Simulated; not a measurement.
# UCCSD(T)/def2-SVPD (core potential) run of InCl2O (SMILES [O][In]([Cl])[Cl])

What is the vertical electron affinity of InCl2O at UCCSD(T)/def2-SVPD (core potential)? 

The results are computed with an electronic-structure code.

25 further runs of the same task are left out: 1 that didn't finish, 24 set aside as unsound or not needed. Runs told in other sessions of the task aren't counted.

**1. The molecule**

InCl2O: 4 atoms, total charge 0, spin state doublet. As SMILES, `[O][In]([Cl])[Cl]`. The coordinates come from a PBE0-D4/def2-TZVP relaxation.

Bond lengths: O1–In2 1.989 Å, In2–Cl3 2.293 Å, In2–Cl4 2.293 Å. Angles: O1–In2–Cl3 119.2°, O1–In2–Cl4 119.2°, Cl3–In2–Cl4 121.6°.

**2. A single-point energy at UCCSD(T)/def2-SVPD (core potential)**

File job.yaml:

```yaml
crystal:
  periodic: [false, false, false]
  atoms:
    - {symbol: O, position_ang: [0.606300, 1.014000, 1.667600]}
    - {symbol: In, position_ang: [0.031700, 0.016000, 0.045400]}
    - {symbol: Cl, position_ang: [0.741600, -2.145000, -0.248200]}
    - {symbol: Cl, position_ang: [-1.324100, 1.054700, -1.485200]}
basis:
  gaussian: {orbitals: def2-SVPD}
magnetization: {spin_polarized: true, initial_magnetization: 1}
correlation: {method: ccsd_t, frozen_orbitals: {Cl: 5, In: 4, O: 1}}
accuracy: high
scf: {omitted_lower_state_checks: [cluster_reference, increment]}
```

On the command line:

```console
$ dft run job.yaml --threads 1 --pin off --max-ram 2610MiB --events-out events.jsonl --progress --plain --runs-dir runs
```

Output:

```text
Warning: RAYON_NUM_THREADS=1 ignored (pool sized by the plan → 1); use --threads N
Functional definition: HF
  name "HF"
  exchange = exact_x
  correlation = 0
these checks for a lower state are left out or cut short: cluster_reference, increment
2170 factors; integrals over basis functions are off by at most 3.0e-9 eV
mean field evaluation 1: about -32171.9350 eV, gradient 4.0e1 eV
mean field evaluation 2: about -32171.9507 eV, gradient 4.0e1 eV
mean field evaluation 4: about -32182.7088 eV, gradient 1.4e1 eV
mean field evaluation 8: about -32185.5816 eV, gradient 1.1e0 eV
mean field evaluation 16: about -32185.7318 eV, gradient 1.9e-4 eV
mean field evaluation 32: about -32185.5567 eV, gradient 5.0e0 eV
mean field evaluation 64: about -32178.2129 eV, gradient 7.2e0 eV
mean field evaluation 96: about -32185.7088 eV, gradient 4.3e-1 eV
mean field -32185.73183524 eV, -1182.8038286724 hartree, gradient 1.8e-8 eV, S^2 0.763886; 6 other end points of the search recorded, 0 dependent functions left out
15 core orbitals not correlated: weight in the atoms' cores, before any rotation towards them, 1.000 or more for the frozen orbitals, at most 0.000 for the correlated occupied ones
reference -32185.73183524 eV, -1182.8038286724 hartree; 17, 16 occupied and 77, 78 virtual orbitals, 2170 factors
second order -14.09595689 eV of doubles, -0.00000000 eV of singles
cycle   1  -14.69646080 eV  change   -6.0e-1 eV  update   9.6e-2
cycle   2  -15.00067679 eV  change   -3.0e-1 eV  update   3.0e-2
cycle   3  -15.10480300 eV  change   -1.0e-1 eV  update   2.0e-2
cycle   4  -15.11036101 eV  change   -5.6e-3 eV  update   6.5e-3
cycle   5  -15.10670285 eV  change    3.7e-3 eV  update   3.6e-3
cycle   6  -15.10887276 eV  change   -2.2e-3 eV  update   1.7e-3
cycle   7  -15.11012631 eV  change   -1.3e-3 eV  update   6.9e-4
cycle   8  -15.11039544 eV  change   -2.7e-4 eV  update   2.8e-4
cycle   9  -15.11038538 eV  change    1.0e-5 eV  update   1.0e-4
cycle  10  -15.11035656 eV  change    2.9e-5 eV  update   4.4e-5
cycle  11  -15.11035748 eV  change   -9.2e-7 eV  update   2.1e-5
cycle  12  -15.11036313 eV  change   -5.7e-6 eV  update   9.8e-6
cycle  13  -15.11036829 eV  change   -5.2e-6 eV  update   4.3e-6
cycle  14  -15.11036998 eV  change   -1.7e-6 eV  update   2.0e-6
cycle  15  -15.11037010 eV  change   -1.2e-7 eV  update   8.6e-7
cycle  16  -15.11037012 eV  change   -2.1e-8 eV  update   4.4e-7
cycle  17  -15.11037007 eV  change    5.0e-8 eV  update   2.0e-7
cycle  18  -15.11037018 eV  change   -1.1e-7 eV  update   1.1e-7
cycle  19  -15.11037024 eV  change   -5.3e-8 eV  update   6.3e-8
cycle  20  -15.11037026 eV  change   -2.5e-8 eV  update   4.2e-8
cycle  21  -15.11037027 eV  change   -9.9e-9 eV  update   3.1e-8
cycle  22  -15.11037003 eV  change    2.4e-7 eV  update   9.1e-8
cycle  23  -15.11037005 eV  change   -2.2e-8 eV  update   2.6e-8
cycle  24  -15.11037005 eV  change    3.3e-9 eV  update   1.5e-8
cycle  25  -15.11037005 eV  change   -6.7e-9 eV  update   1.3e-8
cycle  26  -15.11037005 eV  change  -9.9e-10 eV  update   1.0e-8
cycle  27  -15.11037005 eV  change   1.2e-10 eV  update   6.9e-9
cycle  28  -15.11037005 eV  change    1.5e-9 eV  update   3.8e-9
perturbative correction -0.44668997 eV, -0.0164155538 hartree
Total energy: -32201.28889526 eV, -1183.3755400834 hartree
Checks for a lower state left out: cluster_reference, increment
```

It took 4.8 min on 1 thread of Arm Neoverse V1, shared host; peak memory 1.8 GiB.

**3. The singlet anion**

File job.yaml:

```yaml
crystal:
  periodic: [false, false, false]
  atoms:
    - symbol: O
      position_ang: [0.606300, 1.014000, 1.667600]
    - symbol: In
      position_ang: [0.031700, 0.016000, 0.045400]
    - symbol: Cl
      position_ang: [0.741600, -2.145000, -0.248200]
    - symbol: Cl
      position_ang: [-1.324100, 1.054700, -1.485200]
basis:
  gaussian:
    orbitals: def2-SVPD
total_charge: -1
correlation:
  method: ccsd_t
  frozen_orbitals: {Cl: 5, In: 4, O: 1}
scf:
  omitted_lower_state_checks: [cluster_reference, increment]
accuracy: high
```

On the command line:

```console
$ dft run job.yaml --threads 1 --pin off --max-ram 2610MiB --events-out events.jsonl --progress --plain --runs-dir runs
```

Output:

```text
Warning: RAYON_NUM_THREADS=1 ignored (pool sized by the plan → 1); use --threads N
Functional definition: HF
  name "HF"
  exchange = exact_x
  correlation = 0
these checks for a lower state are left out or cut short: cluster_reference, increment
2170 factors; integrals over basis functions are off by at most 3.0e-9 eV
mean field evaluation 1: about -32181.9442 eV, gradient 4.1e1 eV
mean field evaluation 2: about -32182.1226 eV, gradient 4.2e1 eV
mean field evaluation 4: about -32186.5229 eV, gradient 4.0e0 eV
mean field evaluation 8: about -32186.6099 eV, gradient 4.0e-1 eV
mean field evaluation 16: about -32186.6124 eV, gradient 3.5e-6 eV
mean field -32186.61241743 eV, -1182.8361894710 hartree, gradient 9.0e-8 eV, S^2 0.000000; 0 other end points of the search recorded, 0 dependent functions left out; unrestricted orbitals would lower it
15 core orbitals not correlated: weight in the atoms' cores, before any rotation towards them, 1.000 or more for the frozen orbitals, at most 0.000 for the correlated occupied ones
reference -32186.61241743 eV, -1182.8361894710 hartree; 17, 17 occupied and 77, 77 virtual orbitals, 2170 factors
second order -16.72566423 eV of doubles, -0.00000000 eV of singles
cycle   1  -16.30402490 eV  change    4.2e-1 eV  update   1.9e-1
cycle   2  -16.86760491 eV  change   -5.6e-1 eV  update   1.1e-1
cycle   3  -17.05962434 eV  change   -1.9e-1 eV  update   4.5e-2
cycle   4  -17.08131576 eV  change   -2.2e-2 eV  update   1.9e-2
cycle   5  -17.07104511 eV  change    1.0e-2 eV  update   8.4e-3
cycle   6  -17.07112884 eV  change   -8.4e-5 eV  update   4.2e-3
cycle   7  -17.07243276 eV  change   -1.3e-3 eV  update   2.0e-3
cycle   8  -17.07206156 eV  change    3.7e-4 eV  update   9.7e-4
cycle   9  -17.07208827 eV  change   -2.7e-5 eV  update   4.4e-4
cycle  10  -17.07245435 eV  change   -3.7e-4 eV  update   2.3e-4
cycle  11  -17.07227890 eV  change    1.8e-4 eV  update   1.1e-4
cycle  12  -17.07217108 eV  change    1.1e-4 eV  update   4.7e-5
cycle  13  -17.07222528 eV  change   -5.4e-5 eV  update   2.1e-5
cycle  14  -17.07220532 eV  change    2.0e-5 eV  update   9.9e-6
cycle  15  -17.07221000 eV  change   -4.7e-6 eV  update   3.6e-6
cycle  16  -17.07221264 eV  change   -2.6e-6 eV  update   1.9e-6
cycle  17  -17.07221318 eV  change   -5.4e-7 eV  update   1.0e-6
cycle  18  -17.07221252 eV  change    6.6e-7 eV  update   4.0e-7
cycle  19  -17.07221198 eV  change    5.4e-7 eV  update   2.1e-7
cycle  20  -17.07221201 eV  change   -2.4e-8 eV  update   1.0e-7
cycle  21  -17.07221199 eV  change    1.9e-8 eV  update   6.3e-8
cycle  22  -17.07221232 eV  change   -3.3e-7 eV  update   1.3e-7
cycle  23  -17.07221233 eV  change   -1.4e-8 eV  update   4.0e-8
cycle  24  -17.07221235 eV  change   -1.1e-8 eV  update   1.9e-8
cycle  25  -17.07221236 eV  change   -1.5e-8 eV  update   8.6e-9
cycle  26  -17.07221236 eV  change   -3.2e-9 eV  update   4.2e-9
cycle  27  -17.07221236 eV  change  -7.1e-10 eV  update   2.0e-9
perturbative correction -0.68658082 eV, -0.0252313797 hartree
Total energy: -32204.37121061 eV, -1183.4888130832 hartree
Checks for a lower state left out: cluster_reference, increment
```

Wall time 75 s (1 thread of Arm Neoverse V1, shared host); peak memory 0.81 GiB.

**4. Results**

At UCCSD(T)/def2-SVPD (core potential), 15 core orbitals frozen:

| quantity | value |
| --- | --- |
| doublet InCl2O: total energy | -1183.37554 Eh |
| doublet InCl2O: correlation energy (15 core orbitals frozen) | -571.7 mEh |
| doublet InCl2O: (T) correction | -16.42 mEh |
| doublet InCl2O: ⟨S²⟩ of the reference determinant | 0.764 |
| doublet InCl2O: T1 diagnostic | 0.014 |
| singlet anion: total energy | -1183.48881 Eh |
| singlet anion: correlation energy (15 core orbitals frozen) | -652.6 mEh |
| singlet anion: (T) correction | -25.23 mEh |
| singlet anion: T1 diagnostic | 0.023 |
| vertical electron affinity (to the singlet anion) | 3.082 eV |

**Reading.** At fixed nuclei the extra electron is bound by 3.08 eV (71 kcal/mol). The triples (doublet InCl2O) make up 2.9 % of the correlation energy. The T1 diagnostic (singlet anion) of 0.023 is above the customary mark for such species, so a single reference may not serve. The restricted solution (singlet anion) is unstable to spin breaking: an unrestricted one lies lower. The triples (singlet anion) make up 3.9 % of the correlation energy.
